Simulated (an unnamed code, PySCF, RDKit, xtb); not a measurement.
# Solving CH3BFNa, step by step, part 2 of 2

Only the formula CH3BFNa is given. Aim: find the structure of lowest free energy at 298.15 K, then its properties.

xtb, the unnamed code and PySCF; isolated molecules. Earlier steps stand in the parts before.

## Step 11: Free energies and the winner

Energies in kcal/mol from c448; G adds the thermal terms to the CCSD(T)/def2-TZVP energy. The columns left of the relaxed level are at the tight-binding geometries.

```csv
label,SMILES,spin,GFN2-xTB,HF/STO-3G,r2SCAN-D4/def2-SVP,PBE0-D3(BJ)/def2-SVP,HF/def2-TZVP,MP2/def2-TZVP,CCSD(T)/def2-TZVP,G,share at equilibrium,T1
c448,[CH2]1[BH]2[F][Na]12 ‡,singlet,0.0,0.0,0.0,0.0,0.0,0.0,0.0,0.0,100.0 %,0.011
c106a,C[B](F)[Na],singlet,26.7,49.0,29.4,26.6,26.2,30.4,27.9,27.2,< 0.1 %,0.013
c398a,[H]1[BH]2[CH]3[F][Na]123 ‡,singlet,29.6,31.0,45.5,45.1,48.0,47.7,44.9,44.0,< 0.1 %,0.013
```

‡ marks the bonded skeleton alone, with all bonds drawn single: no Lewis structure was assigned that passes a check against the bond lengths.

Lowest found: c448, `[CH2]1[BH]2[F][Na]12` ‡, a singlet of point group C1. Bond lengths: C1–B2 1.464 Å, B2–F3 1.427 Å, C1–Na4 2.423 Å, B2–Na4 2.491 Å, F3–Na4 2.239 Å, C1–H5 1.105 Å, B2–H6 1.215 Å, C1–H7 1.094 Å. Some angles: C1–B2–F3 117.8°, C1–B2–Na4 70.2°, F3–B2–Na4 63.0°, B2–C1–Na4 75.2°, B2–F3–Na4 82.4°, C1–Na4–B2 34.6°, C1–Na4–F3 64.0°, B2–Na4–F3 34.6°, C1–B2–H6 129.1°, F3–B2–H6 112.6°.

```xyz
7

C     0.3072    0.9972    0.2048
B    -1.0334    0.5251   -0.1457
F    -1.1399   -0.6982   -0.8732
Na    0.3554   -1.3854    0.6452
H     1.1969    0.7292   -0.3929
H    -2.1137    0.9518    0.2091
H     0.4640    1.8825    0.8283
```

‡ marks the bonded skeleton alone, with all bonds drawn single: no Lewis structure was assigned that passes a check against the bond lengths.

## Step 12: Density, orbitals and dipole (PBE0/def2-TZVPD)

The input, input.yaml:

```yaml
basis:
  gaussian: {orbitals: def2-TZVPD}
crystal:
  periodic: [false, false, false]
  atoms:
    - symbol: C
      position_ang: [0.307178, 0.997205, 0.204843]
    - symbol: B
      position_ang: [-1.033351, 0.525056, -0.145715]
    - symbol: F
      position_ang: [-1.139873, -0.698243, -0.873228]
    - symbol: Na
      position_ang: [0.355421, -1.385376, 0.645216]
    - symbol: H
      position_ang: [1.196899, 0.729227, -0.392856]
    - symbol: H
      position_ang: [-2.113728, 0.951758, 0.209144]
    - symbol: H
      position_ang: [0.463963, 1.882533, 0.828286]
output: {forces: true, orbitals: {seedname: orbitals}}
hamiltonian: {xc: pbe0}
```

Launch:

```sh
dft run input.yaml --threads 1 --pin off --max-ram 2610MiB --events-out events.jsonl --progress --plain --runs-dir runs
```

Standard output, shortened:

```text
Warning: RAYON_NUM_THREADS=1 ignored (pool sized by the plan → 1); use --threads N
Functional definition: PBE0
  name "PBE0"
[...]
1019 factors; their error is unknown
[...]
mean field -8890.95089553 eV, -326.7364189077 hartree, gradient 1.2e-5 eV, S^2 0.000000; 0 other end points of the search recorded, 0 dependent functions left out
[...]
reference -8890.95094406 eV, -326.7364206913 hartree; 17, 17 occupied and 159, 159 virtual orbitals, 1019 factors
Total energy: -8890.95094406 eV, -326.7364206913 hartree
Atom 0 at     0.307178     0.997205     0.204843 Å, force    -0.043168     0.077841    -0.097096 eV/Å
Atom 1 at    -1.033351     0.525056    -0.145715 Å, force     0.010331     0.184698     0.148506 eV/Å
Atom 2 at    -1.139873    -0.698243    -0.873228 Å, force    -0.023430     0.054491    -0.004534 eV/Å
Atom 3 at     0.355421    -1.385376     0.645216 Å, force     0.049150     0.016735     0.012077 eV/Å
Atom 4 at     1.196899     0.729227    -0.392856 Å, force    -0.210628     0.035339     0.198908 eV/Å
Atom 5 at    -2.113728     0.951758     0.209144 Å, force     0.263887    -0.106067    -0.076398 eV/Å
Atom 6 at     0.463963     1.882533     0.828286 Å, force    -0.046143    -0.263037    -0.181463 eV/Å
Dipole moment:     0.594419    -1.237081     0.465598 e Å
```

Run time: 13 s. Hardware: 1 thread of Intel Xeon at 2.50GHz (Skylake/Cascade Lake), shared host.

## Step 13: Frequencies after a tight-binding relaxation (GFN2-xTB)

The input, start.xyz:

```xyz
7
c448
C      0.307178     0.997205     0.204843
B     -1.033351     0.525056    -0.145715
F     -1.139873    -0.698243    -0.873228
Na     0.355421    -1.385376     0.645216
H      1.196899     0.729227    -0.392856
H     -2.113728     0.951758     0.209144
H      0.463963     1.882533     0.828286
```

Launch:

```sh
xtb start.xyz --gfn 2 --ohess tight
```

Standard output, shortened:

```text
* xtb version 6.7.1
[...]
          :  # basis functions                  19          :
[...]
          :  # electrons                        18          :
[...]
          :  Hamiltonian                  GFN2-xTB          :
[...]
          :  net charge                          0          :
          :  unpaired electrons                  0          :
[...]
   *** convergence criteria satisfied after 14 iterations ***
[...]
   *** GEOMETRY OPTIMIZATION CONVERGED AFTER 11 ITERATIONS ***
[...]
   *** convergence criteria satisfied after 3 iterations ***
[...]
         ::                     SUMMARY                     ::
         :::::::::::::::::::::::::::::::::::::::::::::::::::::
         :: total energy              -9.883926612101 Eh    ::
         :: gradient norm              0.000144371888 Eh/a0 ::
         :: HOMO-LUMO gap              1.595520168216 eV    ::
         ::.................................................::
         :: SCC energy                -9.969770686221 Eh    ::
         :: -> isotropic ES            0.093346377274 Eh    ::
         :: -> anisotropic ES          0.005583203390 Eh    ::
         :: -> anisotropic XC          0.000966321858 Eh    ::
         :: -> dispersion             -0.002436395252 Eh    ::
         :: repulsion energy           0.085844074120 Eh    ::
         :: add. restraining           0.000000000000 Eh    ::
         :: total charge               0.000000000000 e     ::
         :::::::::::::::::::::::::::::::::::::::::::::::::::::
[...]
         9        2.0000           -0.3065059              -8.3405 (HOMO)
        10                         -0.2478718              -6.7449 (LUMO)
[...]
     #   Z          covCN         q      C6AA      α(0)
     1   6 C        3.480    -0.292    29.002     8.049
     2   5 B        3.371     0.252    17.488     6.972
     3   9 F        1.315    -0.417    13.727     4.378
     4  11 Na       2.287     0.607    69.357    26.951
     5   1 H        1.081    -0.018     3.375     2.869
     6   1 H        0.937    -0.126     6.558     4.004
     7   1 H        0.926    -0.005     3.153     2.777
[...]
          | TOTAL ENERGY               -9.883926612101 Eh   |
          | TOTAL ENTHALPY             -9.838750672653 Eh   |
          | TOTAL FREE ENERGY          -9.872904088815 Eh   |
          | GRADIENT NORM               0.000144403206 Eh/α |
[...]
```

## Step 14: Electronic excitations (TD-CAM-B3LYP/def2-SVPD)

An in-house driver calls PySCF's response routines at TD-CAM-B3LYP/def2-SVPD; it has no typed input.

Standard output:

```text
coarse grid: 6744 points
cycle   1  E = -326.5958391019  dE =  1.406e-01  |g| = 5.566e-01  |ddm| = 3.081e+00
cycle   2  E = -326.5873257754  dE =  8.513e-03  |g| = 6.466e-01  |ddm| = 1.444e+00
cycle   3  E = -326.6697708563  dE = -8.245e-02  |g| = 4.006e-02  |ddm| = 6.484e-01
cycle   4  E = -326.6700074555  dE = -2.366e-04  |g| = 2.860e-02  |ddm| = 7.928e-02
cycle   5  E = -326.6701880151  dE = -1.806e-04  |g| = 5.974e-03  |ddm| = 3.811e-02
cycle   6  E = -326.6701977097  dE = -9.695e-06  |g| = 1.225e-03  |ddm| = 1.024e-02
final grid: 61456 points
cycle   7  E = -326.7072843829  dE = -2.981e-05  |g| = 2.347e-03  |ddm| = 4.155e-02
cycle   8  E = -326.7072847816  dE = -3.987e-07  |g| = 2.100e-03  |ddm| = 6.807e-03
cycle   9  E = -326.7072859676  dE = -1.186e-06  |g| = 3.306e-04  |ddm| = 2.905e-03
cycle  10  E = -326.7072859946  dE = -2.695e-08  |g| = 1.390e-04  |ddm| = 5.263e-04
cycle  11  E = -326.7072859990  dE = -4.373e-09  |g| = 4.917e-05  |ddm| = 2.100e-04
cycle  12  E = -326.7072859994  dE = -4.174e-10  |g| = 1.288e-05  |ddm| = 6.633e-05
converged SCF energy = -326.7072859994

Static polarisability (au): isotropic 49.279, principal 38.584 48.264 60.988

Singlet excitations
state   eV       nm        f      main configurations
  1   3.2443    382.2   0.11135   H->L 0.96
  2   4.6021    269.4   0.05146   H->L+1 0.92
  3   4.8560    255.3   0.08291   H->L+2 0.93
  4   5.2271    237.2   0.03181   H->L+3 0.79, H->L+4 0.12
  5   6.0196    206.0   0.10123   H->L+4 0.35, H->L+5 0.33, H-1->L 0.09
  6   6.1898    200.3   0.03999   H-1->L 0.85
  7   6.3445    195.4   0.03509   H->L+4 0.46, H->L+5 0.38
  8   6.6344    186.9   0.03002   H->L+6 0.74, H->L+5 0.10

Triplet excitations (Tamm-Dancoff, eV): 2.8983 4.1570 4.7269
```

The roots found:

```csv
excited state,energy (eV),strength
1,3.244,0.1114
2,4.602,0.0515
3,4.856,0.0829
4,5.227,0.0318
5,6.020,0.1012
6,6.190,0.0400
7,6.345,0.0351
8,6.634,0.0300
```

## Step 15: NMR shieldings (GIAO PBE0/pcSseg-1)

An in-house driver calls PySCF's response routines at GIAO PBE0/pcSseg-1; it has no typed input.

Standard output:

```text
coarse grid: 6744 points
cycle   1  E = -326.5313098513  dE =  1.423e-01  |g| = 6.064e-01  |ddm| = 2.082e+00
cycle   2  E = -326.4419747240  dE =  8.934e-02  |g| = 8.506e-01  |ddm| = 1.257e+00
cycle   3  E = -326.6173181750  dE = -1.753e-01  |g| = 5.093e-02  |ddm| = 7.943e-01
cycle   4  E = -326.6176515723  dE = -3.334e-04  |g| = 4.924e-02  |ddm| = 8.786e-02
cycle   5  E = -326.6181790092  dE = -5.274e-04  |g| = 4.374e-03  |ddm| = 3.569e-02
cycle   6  E = -326.6181826421  dE = -3.633e-06  |g| = 1.291e-03  |ddm| = 5.281e-03
final grid: 61456 points
cycle   7  E = -326.6475315026  dE = -3.497e-05  |g| = 4.424e-03  |ddm| = 1.382e-02
cycle   8  E = -326.6475295548  dE =  1.948e-06  |g| = 4.981e-03  |ddm| = 6.552e-03
cycle   9  E = -326.6475350543  dE = -5.500e-06  |g| = 7.543e-04  |ddm| = 3.978e-03
cycle  10  E = -326.6475351899  dE = -1.355e-07  |g| = 2.016e-04  |ddm| = 6.650e-04
cycle  11  E = -326.6475351975  dE = -7.638e-09  |g| = 7.691e-05  |ddm| = 2.049e-04
cycle  12  E = -326.6475351983  dE = -8.324e-10  |g| = 1.584e-05  |ddm| = 4.950e-05
converged SCF energy = -326.6475351983

GIAO shielding tensors (ppm)
atom      isotropic    diamagn.    paramagn.     s11        s22        s33       span
  0 C      140.917     257.603    -116.687     57.501    172.830    192.419    134.918
  1 B       60.320     191.361    -131.041     -4.281     84.415    100.827    105.108
  2 F      317.757     473.110    -155.354    201.286    301.896    450.088    248.801
  3 Na     569.062     629.495     -60.433    541.681    559.634    605.871     64.191
  4 H       29.229      32.158      -2.929     25.504     28.682     33.500      7.996
  5 H       26.124      28.749      -2.625     24.205     25.756     28.412      4.207
  6 H       29.558      30.621      -1.063     27.087     27.543     34.044      6.956
```

Isotropic shieldings (absolute, not shifts):

```csv
atoms,shielding (ppm)
C1,140.9
B2,60.3
F3,317.8
Na4,569.1
H5,29.23
H6,26.12
H7,29.56
```

## Step 16: The cation at the same geometry (PBE0/def2-TZVPD)

input.yaml: that of step 12 with these lines changed.

```diff
@@ -1,3 +1 @@
-basis:
-  gaussian: {orbitals: def2-TZVPD}
 crystal:
@@ -19,3 +17,10 @@
       position_ang: [0.463963, 1.882533, 0.828286]
-output: {forces: true, orbitals: {seedname: orbitals}}
-hamiltonian: {xc: pbe0}
+basis:
+  gaussian:
+    orbitals: def2-TZVPD
+total_charge: 1
+magnetization:
+  spin_polarized: true
+  initial_magnetization: 1
+hamiltonian:
+  xc: pbe0
```

Launch:

```sh
dft run input.yaml --threads 1 --pin off --max-ram 2610MiB --events-out events.jsonl --progress --plain --runs-dir runs
```

Standard output:

```text
Warning: RAYON_NUM_THREADS=1 ignored (pool sized by the plan → 1); use --threads N
Functional definition: PBE0
  name "PBE0"
  parameter a = 0.25
  parameter kappa = 0.804
  parameter beta = 0.06672455060314922
  exchange = (1 - a)*pbe_x(kappa = kappa, mu = beta*pi^2/3) + a*exact_x
  correlation = pbe_c(beta = beta)
1019 factors; their error is unknown
mean field evaluation 1: about -8873.0465 eV, gradient 5.6e1 eV
mean field evaluation 2: about -8859.8585 eV, gradient 8.6e1 eV
mean field evaluation 4: about -8883.4911 eV, gradient 3.6e0 eV
mean field evaluation 8: about -8883.5495 eV, gradient 3.6e-2 eV
mean field evaluation 16: about -8883.5733 eV, gradient 3.2e-4 eV
mean field -8883.57332910 eV, -326.4652983421 hartree, gradient 3.1e-5 eV, S^2 0.753745; 0 other end points of the search recorded, 0 dependent functions left out
reference -8883.57336459 eV, -326.4652996464 hartree; 17, 16 occupied and 159, 160 virtual orbitals, 1019 factors
Total energy: -8883.57336459 eV, -326.4652996464 hartree
```

Run time: 17 s. Hardware: 1 thread of Intel Xeon at 2.50GHz (Skylake/Cascade Lake), shared host.

Difference from the parent: 7.38 eV.

## Step 17: The anion at the same geometry (PBE0/def2-TZVPD)

The input, input.yaml:

```yaml
crystal:
  periodic: [false, false, false]
  atoms:
    - {symbol: C, position_ang: [0.307178, 0.997205, 0.204843]}
    - {symbol: B, position_ang: [-1.033351, 0.525056, -0.145715]}
    - {symbol: F, position_ang: [-1.139873, -0.698243, -0.873228]}
    - {symbol: Na, position_ang: [0.355421, -1.385376, 0.645216]}
    - {symbol: H, position_ang: [1.196899, 0.729227, -0.392856]}
    - {symbol: H, position_ang: [-2.113728, 0.951758, 0.209144]}
    - {symbol: H, position_ang: [0.463963, 1.882533, 0.828286]}
basis:
  gaussian:
    orbitals: def2-TZVPD
total_charge: -1
magnetization:
  spin_polarized: true
  initial_magnetization: 1
hamiltonian:
  xc: pbe0
scf:
  lower_state_search: "off"
```

Launch:

```sh
dft run input.yaml --threads 1 --pin off --max-ram 2610MiB --events-out events.jsonl --progress --plain --runs-dir runs
```

Standard output, shortened:

```text
Warning: RAYON_NUM_THREADS=1 ignored (pool sized by the plan → 1); use --threads N
Functional definition: PBE0
  name "PBE0"
[...]
1019 factors; their error is unknown
[...]
mean field -8891.49582034 eV, -326.7564445253 hartree, gradient 3.8e-6 eV, S^2 0.750114; 0 other end points of the search recorded, 0 dependent functions left out
reference -8891.49589659 eV, -326.7564473273 hartree; 18, 17 occupied and 158, 159 virtual orbitals, 1019 factors
Total energy: -8891.49589659 eV, -326.7564473273 hartree
Checks for a lower state left out: stability, starts, cluster_reference, orbital_swaps, neighbouring_geometries, increment
```

Run time: 13 s. Hardware: 1 thread of Intel Xeon at 2.50GHz (Skylake/Cascade Lake), shared host.

Parent less the species with the added electron: 0.54 eV.

## Step 18: The triplet at the same geometry (PBE0/def2-TZVPD)

The input, input.yaml:

```yaml
crystal:
  periodic: [false, false, false]
  atoms:
    - symbol: C
      position_ang: [0.307178, 0.997205, 0.204843]
    - symbol: B
      position_ang: [-1.033351, 0.525056, -0.145715]
    - symbol: F
      position_ang: [-1.139873, -0.698243, -0.873228]
    - symbol: Na
      position_ang: [0.355421, -1.385376, 0.645216]
    - symbol: H
      position_ang: [1.196899, 0.729227, -0.392856]
    - symbol: H
      position_ang: [-2.113728, 0.951758, 0.209144]
    - symbol: H
      position_ang: [0.463963, 1.882533, 0.828286]
basis:
  gaussian:
    orbitals: def2-TZVPD
magnetization:
  spin_polarized: true
  initial_magnetization: 2
hamiltonian:
  xc: {name: PBE0}
```

Launch:

```sh
dft run input.yaml --threads 1 --pin off --max-ram 2610MiB --events-out events.jsonl --progress --plain --runs-dir runs
```

Standard output:

```text
Warning: RAYON_NUM_THREADS=1 ignored (pool sized by the plan → 1); use --threads N
Functional definition: PBE0
  name "PBE0"
  parameter a = 0.25
  parameter kappa = 0.804
  parameter beta = 0.06672455060314922
  exchange = (1 - a)*pbe_x(kappa = kappa, mu = beta*pi^2/3) + a*exact_x
  correlation = pbe_c(beta = beta)
1019 factors; their error is unknown
mean field evaluation 1: about -8880.6084 eV, gradient 3.5e1 eV
mean field evaluation 2: about -8876.6856 eV, gradient 4.7e1 eV
mean field evaluation 4: about -8887.8234 eV, gradient 5.1e0 eV
mean field evaluation 8: about -8887.9270 eV, gradient 2.2e-1 eV
mean field evaluation 16: about -8887.9277 eV, gradient 5.5e-4 eV
mean field evaluation 32: about -8887.3968 eV, gradient 5.0e0 eV
mean field -8887.92774372 eV, -326.6253201281 hartree, gradient 8.1e-6 eV, S^2 2.003728; 3 other end points of the search recorded, 0 dependent functions left out
reference -8887.92779998 eV, -326.6253221953 hartree; 18, 16 occupied and 158, 160 virtual orbitals, 1019 factors
Total energy: -8887.92779998 eV, -326.6253221953 hartree
```

It took 29 s on 1 thread of Intel Xeon at 2.50GHz (Skylake/Cascade Lake), shared host.

It lies 3.02 eV above the singlet.

## Step 19: Stability of the closed-shell solution (PBE0/def2-SVP)

The input, run.py:

```python
from pyscf import gto, dft

molecule = gto.Mole()
molecule.atom = '''
C      0.307178     0.997205     0.204843
B     -1.033351     0.525056    -0.145715
F     -1.139873    -0.698243    -0.873228
Na     0.355421    -1.385376     0.645216
H      1.196899     0.729227    -0.392856
H     -2.113728     0.951758     0.209144
H      0.463963     1.882533     0.828286
'''
molecule.basis = 'def2-svp'
molecule.max_memory = 1860
molecule.verbose = 3
molecule.build()

myscf = dft.RKS(molecule, xc='pbe0')
myscf = myscf.density_fit(auxbasis='def2-universal-jkfit')
myscf.grids.level = 3
myscf.max_cycle = 100
myscf.kernel()
if not myscf.converged:
    myscf = myscf.newton().run(myscf.mo_coeff, myscf.mo_occ)

e_final = myscf.e_tot
print('Final energy', e_final)
mo_i, mo_e, stable_i, stable_e = myscf.stability(internal=True, external=True, return_status=True)
print('stable: internal', stable_i, 'external', stable_e)
```

Launch:

```sh
OMP_NUM_THREADS=1 python run.py
```

Standard output:

```text
converged SCF energy = -326.482834671455
Final energy -326.4828346714548
<class 'pyscf.df.df_jk.DFRKS'> wavefunction is stable in the internal stability analysis
<class 'pyscf.df.df_jk.DFRKS'> wavefunction is stable in the real -> complex stability analysis
<class 'pyscf.df.df_jk.DFRKS'> wavefunction is stable in the RHF/RKS -> UHF/UKS stability analysis
stable: internal True external True
```

## Step 20: Summary of results

The summary covers parts 1 to 2.

```
                                                       quantity                                                                     value
                                         lowest structure found                                       [CH2]1[BH]2[F][Na]12 ‡, singlet, C1
                                                  next finalist                           C[B](F)[Na], singlet, 27.2 kcal/mol higher in G
                      share at equilibrium, among the finalists                                                                   100.0 %
                                                         funnel  28 starts, 11 minima at GFN2-xTB, 10 screening runs, 3 relaxed, 3 ranked
harmonic wavenumbers, lowest and highest (PBE0-D3(BJ)/def2-SVP)                                                         181 and 3223 cm⁻¹
                            rotational constants, same geometry                                                0.2853, 0.219, 0.1354 cm⁻¹
                                dipole moment (PBE0/def2-TZVPD)                                                                    6.96 D
                                  HOMO energy (PBE0/def2-TZVPD)                                                                  -5.28 eV
                                  LUMO energy (PBE0/def2-TZVPD)                                                                  -1.43 eV
                                HOMO–LUMO gap (PBE0/def2-TZVPD)                                                                   3.85 eV
                     lowest excitation (TD-CAM-B3LYP/def2-SVPD)                                                       3.24 eV (f = 0.111)
            lowest triplet excitation, same level, Tamm-Dancoff                                                                   2.90 eV
                                     vertical ionisation energy                                                                   7.38 eV
                                     vertical electron affinity                                                                   0.54 eV
                                  vertical triplet less singlet                                                                  +3.02 eV
```

**Reading.** The search ends on `[CH2]1[BH]2[F][Na]12` ‡. Among the finalists first place is clear (27.2 kcal/mol); structures outside the list aren't covered. GFN2-xTB, HF/STO-3G, r2SCAN-D4/def2-SVP, PBE0-D3(BJ)/def2-SVP, HF/def2-TZVP and MP2/def2-TZVP already put its bonding pattern lowest among the structures in one piece. Lowest found is not proven lowest: the search is finite, and each finalist counts with one conformer. Patterns outside the rules of the enumeration were met only by chance. Bonds to the alkali or alkaline-earth atom are largely ionic, and its place along soft bends is ill-defined.

‡ marks the bonded skeleton alone, with all bonds drawn single: no Lewis structure was assigned that passes a check against the bond lengths.
